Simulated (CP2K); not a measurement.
**HBr (hydrogen bromide): SCS-MP2/ccGRB-T (core potential, ngrids 5)**

What is the vertical electron affinity of HBr (hydrogen bromide) at SCS-MP2/ccGRB-T (core potential, ngrids 5)? 

The calculation is run with CP2K 2026.2.

3 further runs of the same task are left out: 1 for a known fault of the program, 2 set aside as unsound or not needed.

## Step 1: The molecule

The species is HBr (2 atoms), meant as a singlet with charge 0. SMILES: `Br`. Geometry: relaxed at GFN2-xTB.

Bond lengths: Br1–H2 1.401 Å.

## Step 2: A single-point energy at SCS-MP2/ccGRB-T (core potential, ngrids 5)

File molecule.xyz:

```xyz
2

Br    -0.594900     0.214950    -0.300840
H      0.594900    -0.214950     0.300840
```

File mol.inp:

```
&GLOBAL
  PROJECT mol
  RUN_TYPE ENERGY
  PRINT_LEVEL MEDIUM
&END GLOBAL

&FORCE_EVAL
  METHOD Quickstep
  &DFT
    BASIS_SET_FILE_NAME BASIS_ccGRB_UZH
    POTENTIAL_FILE_NAME GTH_POTENTIALS
    ! Quickstep
    &QS
      METHOD GAPW
      EPS_DEFAULT 1.0E-10
    &END QS
    &MGRID
      CUTOFF 280
      REL_CUTOFF 60
      NGRIDS 5
    &END MGRID
    &POISSON
      PERIODIC NONE
      POISSON_SOLVER MULTIPOLE
    &END POISSON
    &SCF
      SCF_GUESS ATOMIC
      EPS_SCF 5.0E-07
      MAX_SCF 80
      ADDED_MOS 10
      &DIAGONALIZATION
        ALGORITHM STANDARD
      &END DIAGONALIZATION
      &MIXING
        METHOD DIRECT_P_MIXING
        ALPHA 0.4
      &END MIXING
    &END SCF
    &XC
      &XC_FUNCTIONAL NONE
      &END XC_FUNCTIONAL
      &HF
        FRACTION 1
        &SCREENING
          EPS_SCHWARZ 1.0E-09
        &END SCREENING
        &MEMORY
          MAX_MEMORY 1050
        &END MEMORY
      &END HF
      &WF_CORRELATION
        &MP2
          METHOD DIRECT_CANONICAL
        &END MP2
        SCALE_S 1.2
        SCALE_T 0.333333
        MEMORY 900
      &END WF_CORRELATION
    &END XC
    &PRINT
      &MOMENTS
        PERIODIC F
        REFERENCE COM
        MAX_MOMENT 1
      &END MOMENTS
      &MO ON
        ENERGIES T
        OCCUPATION_NUMBERS T
        NDIGITS 6
        &EACH
          QS_SCF 0
        &END EACH
        ADD_LAST NUMERIC
      &END MO
      &HIRSHFELD OFF
      &END HIRSHFELD
    &END PRINT
  &END DFT
  &SUBSYS
    ! box in angstrom
    &CELL
      ABC 11.2 10.4 10.6
      PERIODIC NONE
    &END CELL
    &TOPOLOGY
      COORD_FILE_NAME molecule.xyz
      COORD_FILE_FORMAT XYZ
      &CENTER_COORDINATES
      &END CENTER_COORDINATES
    &END TOPOLOGY
    &KIND Br
      BASIS_SET ccGRB-T-q7
      POTENTIAL GTH-PADE-q7
    &END KIND
    &KIND H
      BASIS_SET ccGRB-T-q1
      POTENTIAL GTH-PADE-q1
    &END KIND
  &END SUBSYS
&END FORCE_EVAL
```

Started as:

```console
$ OMP_NUM_THREADS=1 cp2k.psmp -i mol.inp -o mol.out
```

Log:

```text
CP2K| version string:                                       CP2K version 2026.2
[...]
 GLOBAL| Method name                                                        CP2K
[...]
 GLOBAL| Run type                                                         ENERGY
[...]
 DFT| Spin restricted Kohn-Sham (RKS) calculation                            RKS
 DFT| Multiplicity                                                             1
[...]
 DFT| Charge                                                                   0
[...]
 QS| Method:                                                                GAPW
[...]
 QS| Density cutoff [a.u.]:                                                140.0
[...]
 QS| Relative density cutoff [a.u.]:                                        30.0
[...]
                             - Atoms:                                          2
[...]
                             - Spherical basis functions:                     43
[...]
 Number of electrons:                                                          8
[...]
     1 P_Mix/Diag. 0.40E+00    0.6     0.79299864       -13.7441219754 -1.37E+01
[...]
    12 DIIS/Diag.  0.71E-06    0.2     0.00000026       -13.8647527342 -1.64E-11
  *** SCF run converged in    12 steps ***
[...]
  Overlap energy of the core charge distribution:               0.00000233727084
  Self energy of the core charge distribution:                -29.05576355270945
  Core Hamiltonian energy:                                      6.61578917959744
  Hartree energy:                                              44.54768874713430
  Exchange-correlation energy:                                  0.00000000000000
  Hartree-Fock Exchange energy:                                -2.70150774073846
[...]
                     Mulliken Population Analysis
 #  Atom  Element  Kind  Atomic population                           Net charge
       1     Br       1          7.405333                             -0.405333
       2     H        2          0.594667                              0.405333
 # Total charge                              8.000000                 -0.000000
[...]
  Dipole moment [Debye]
    X=  0.8283836E+00 Y= -0.3001023E+00 Z=  0.4196912E+00  Total=      0.9759208
[...]
 ENERGY| Total FORCE_EVAL ( QS ) energy [hartree]            -14.034656409259194
[...]
```

It took 4.2 s on 1 thread of AMD EPYC 9R45 (Zen 5), shared host; peak memory 0.65 GiB.

## Step 3: The doublet anion, same level

molecule.xyz is that of step 2.

File molecule.inp:

```
&GLOBAL
   PROJECT molecule
   RUN_TYPE ENERGY
   PRINT_LEVEL MEDIUM
&END GLOBAL

&FORCE_EVAL
   METHOD QUICKSTEP
   &DFT
      BASIS_SET_FILE_NAME BASIS_ccGRB_UZH
      POTENTIAL_FILE_NAME GTH_POTENTIALS
      CHARGE -1
      MULTIPLICITY 2
      UKS T
      &QS
         METHOD GAPW
         EPS_DEFAULT 1.0E-10
      &END QS
      &MGRID
         CUTOFF 280
         REL_CUTOFF 60
         NGRIDS 5
      &END MGRID
      &POISSON
         PERIODIC NONE
         POISSON_SOLVER MULTIPOLE
      &END POISSON
      &SCF
         SCF_GUESS ATOMIC
         EPS_SCF 5.0E-07
         MAX_SCF 30
         &OT
            MINIMIZER DIIS
            PRECONDITIONER FULL_ALL
         &END OT
         &OUTER_SCF
            EPS_SCF 5.0E-07
            MAX_SCF 10
         &END OUTER_SCF
      &END SCF
      &XC
         &XC_FUNCTIONAL NONE
         &END XC_FUNCTIONAL
         &HF
            FRACTION 1
            &SCREENING
               EPS_SCHWARZ 1.0E-09
            &END SCREENING
            &MEMORY
               MAX_MEMORY 1050
            &END MEMORY
         &END HF
         &WF_CORRELATION
            &MP2
               METHOD DIRECT_CANONICAL
            &END MP2
            SCALE_S 1.2
            SCALE_T 0.333333
            MEMORY 900
         &END WF_CORRELATION
      &END XC
      &PRINT
         &MOMENTS
            PERIODIC F
            REFERENCE COM
            MAX_MOMENT 1
         &END MOMENTS
         &MO_CUBES
            NLUMO 1
            NHOMO -1
            WRITE_CUBE F
         &END MO_CUBES
         &HIRSHFELD OFF
         &END HIRSHFELD
      &END PRINT
   &END DFT
   &SUBSYS
      &CELL
         ABC 11.2 10.4 10.6
         PERIODIC NONE
      &END CELL
      &TOPOLOGY
         COORD_FILE_NAME molecule.xyz
         COORD_FILE_FORMAT XYZ
         &CENTER_COORDINATES
         &END CENTER_COORDINATES
      &END TOPOLOGY
      &KIND Br
         BASIS_SET ccGRB-T-q7
         POTENTIAL GTH-PADE-q7
      &END KIND
      &KIND H
         BASIS_SET ccGRB-T-q1
         POTENTIAL GTH-PADE-q1
      &END KIND
   &END SUBSYS
&END FORCE_EVAL
```

Started as:

```console
$ OMP_NUM_THREADS=1 cp2k.psmp -i molecule.inp > molecule.out 2>&1
```

Log:

```text
CP2K| version string:                                       CP2K version 2026.2
[...]
 GLOBAL| Method name                                                        CP2K
[...]
 GLOBAL| Run type                                                         ENERGY
[...]
 DFT| Spin unrestricted (spin-polarized) Kohn-Sham calculation               UKS
 DFT| Multiplicity                                                             2
[...]
 DFT| Charge                                                                  -1
[...]
 QS| Method:                                                                GAPW
[...]
 QS| Density cutoff [a.u.]:                                                140.0
[...]
 QS| Relative density cutoff [a.u.]:                                        30.0
[...]
                             - Atoms:                                          2
[...]
                             - Spherical basis functions:                     43
[...]
 Number of electrons:                                                          5
[...]
     1 OT DIIS     0.15E+00    0.7     0.04302395       -13.5145564456 -1.35E+01
[...]
    18 OT DIIS     0.15E+00    0.3     0.00000046       -13.7587328068 -1.43E-10
  *** SCF run converged in    18 steps ***
[...]
  Overlap energy of the core charge distribution:               0.00000233727084
  Self energy of the core charge distribution:                -29.05576355270945
  Core Hamiltonian energy:                                      6.91335933152280
  Hartree energy:                                              44.54456567918594
  Exchange-correlation energy:                                  0.00000000000000
  Hartree-Fock Exchange energy:                                -2.90780956738794
[...]
                     Mulliken Population Analysis
 #  Atom  Element  Kind  Atomic population (alpha,beta) Net charge  Spin moment
       1     Br       1         3.917016     3.778262    -0.695278     0.138754
       2     H        2         1.082984     0.221738    -0.304722     0.861246
 # Total charge and spin        5.000000     4.000000    -1.000000     1.000000
[...]
  Dipole moment [Debye]
    X= -0.2272300E+01 Y=  0.8217078E+00 Z= -0.1149570E+01  Total=      2.6758291
[...]
 HOMO - LUMO gap [eV] :   15.543544
[...]
 ENERGY| Total FORCE_EVAL ( QS ) energy [hartree]            -13.940614850473199
[...]
```

Wall time 8.4 s (1 thread of AMD EPYC 9R45 (Zen 5), shared host); peak memory 0.68 GiB.

## Step 4: What came out

At SCS-MP2/ccGRB-T (core potential, ngrids 5):

| quantity | value |
| --- | --- |
| singlet HBr: total energy | -14.03466 Eh |
| singlet HBr: dipole moment (of the density that the program reports) | 0.98 D |
| singlet HBr: HOMO energy (Hartree–Fock orbitals) | -11.82 eV |
| singlet HBr: LUMO energy (Hartree–Fock orbitals) | 3.29 eV |
| singlet HBr: HOMO–LUMO gap (Hartree–Fock orbitals) | 15.11 eV |
| singlet HBr: correlation energy | -169.9 mEh |
| doublet anion: total energy | -13.94061 Eh |
| doublet anion: HOMO energy (Hartree–Fock orbitals) (highest over α and β) | 2.42 eV |
| doublet anion: LUMO energy (Hartree–Fock orbitals) (lowest over α and β) | 10.83 eV |
| doublet anion: correlation energy | -181.9 mEh |
| doublet anion: ⟨S²⟩ of the reference determinant | 0.757 |
| vertical electron affinity (to the doublet anion) | -2.559 eV |

The anion lies 2.56 eV (59 kcal/mol) above the neutral: the electron isn't bound at this level, and such a value depends on the basis. Without diffuse functions anions come out too high. The HOMO (doublet anion) lies at positive energy, 2.42 eV: the electron is unbound at this level or held by a compact basis; values depend on the basis.
